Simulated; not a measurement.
# HfZr2Te6: one candidate of a structure search, part 3 of 4

Aim: relax a trial structure of HfZr2Te6 and see where it ends.

DFT PBE, scalar-relativistic, plane waves, PAW.

## (4) Spin check on a coarse mesh

The input, input.yaml:

```yaml
crystal:
  lattice:
    - [3.9680784109, 0.0, 0.0]
    - [-1.9840392054, 3.436456708, 0.0]
    - [0.0, 0.0, 21.4694064395]
  atoms:
    - { symbol: Zr, position: [0.0, 0.0, 0.8344702114], spin: 1.0 }
    - { symbol: Zr, position: [0.0, 0.0, 0.1655297886], spin: 1.0 }
    - { symbol: Hf, position: [0.0, 0.0, 0.5] }
    - { symbol: Te, position: [0.3333333333, 0.6666666667, 0.9183727995] }
    - { symbol: Te, position: [0.3333333333, 0.6666666667, 0.249589673] }
    - { symbol: Te, position: [0.3333333333, 0.6666666667, 0.5827856953] }
    - { symbol: Te, position: [0.6666666667, 0.3333333333, 0.0816272005] }
    - { symbol: Te, position: [0.6666666667, 0.3333333333, 0.4172143047] }
    - { symbol: Te, position: [0.6666666667, 0.3333333333, 0.750410327] }
basis:
  ecutwfc: 420
kpoints:
  mp_grid: { grid: [6, 6, 1] }
hamiltonian:
  xc: pbe
scf:
  occupations: { method: gaussian, width: 0.1 }
  lower_state_search: "off"
output:
  forces: true
  stress: true
  eigenvalues: true
  populations: true
magnetization:
  spin_polarized: true
```

Launch:

```bash
dft run input.yaml --threads 1 --pin off --max-ram 2560MiB --backend cpu --events-out ev --progress --plain --runs-dir out
```

The log of the run, shortened:

```text
[...]
SCF converged after 20 iterations
Magnetization: 0.0000 μB (73.0000 up, 73.0000 down)
Absolute magnetization: 0.0001 μB (∫|ρ↑−ρ↓|, with the PAW one-centre terms)
Spin contamination: 0.0000 ħ² per cell (⟨S²⟩ above its minimum at these occupations)
[...]
Free energy (F): -65976.578566 eV
[...]
E sigma→0 (E₀):  -65976.570313 eV
Entropy (-TS):   -0.016506 eV (-1.834 meV/atom)
Fermi energy:    9.200156 eV
[...]
--- Band table (eV; the first three rows and the last of 14) ---
[...]
--- Löwdin populations: 9 sites ---
  site symbol       q [e]    m [muB]
     0     Zr     11.5438     0.0000
     1     Zr     11.5438     0.0000
     2     Hf     25.5634     0.0000
     3     Te     16.1535    -0.0000
     4     Te     16.1636    -0.0000
     5     Te     16.1282    -0.0000
     6     Te     16.1535    -0.0000
     7     Te     16.1282    -0.0000
     8     Te     16.1636    -0.0000
  spilling = 0.003140 (of n_electrons = 146.000000)
```

Run time: 45 s. Hardware: 1 thread of Intel Xeon Platinum 8259CL at 2.50GHz (Skylake/Cascade Lake), shared host; peak memory 0.87 GiB.

By site:

```
atom  Löwdin electrons
 Zr1             11.54
 Zr2             11.54
 Hf3             25.56
 Te4             16.15
 Te5             16.16
 Te6             16.13
 Te7             16.15
 Te8             16.13
 Te9             16.16
```

The Löwdin counts miss 0.46 of the 146 electrons, which the atomic orbitals do not span, so they are no charges.

The same cell is solved with trial moments on Zr. The largest site moment that stays is 0.00 μB and the cell's total 0.00 μB. The workflow keeps spin only above 0.25 μB on a site, so the next run goes without spin.

(Continued in part 4 of 4.)
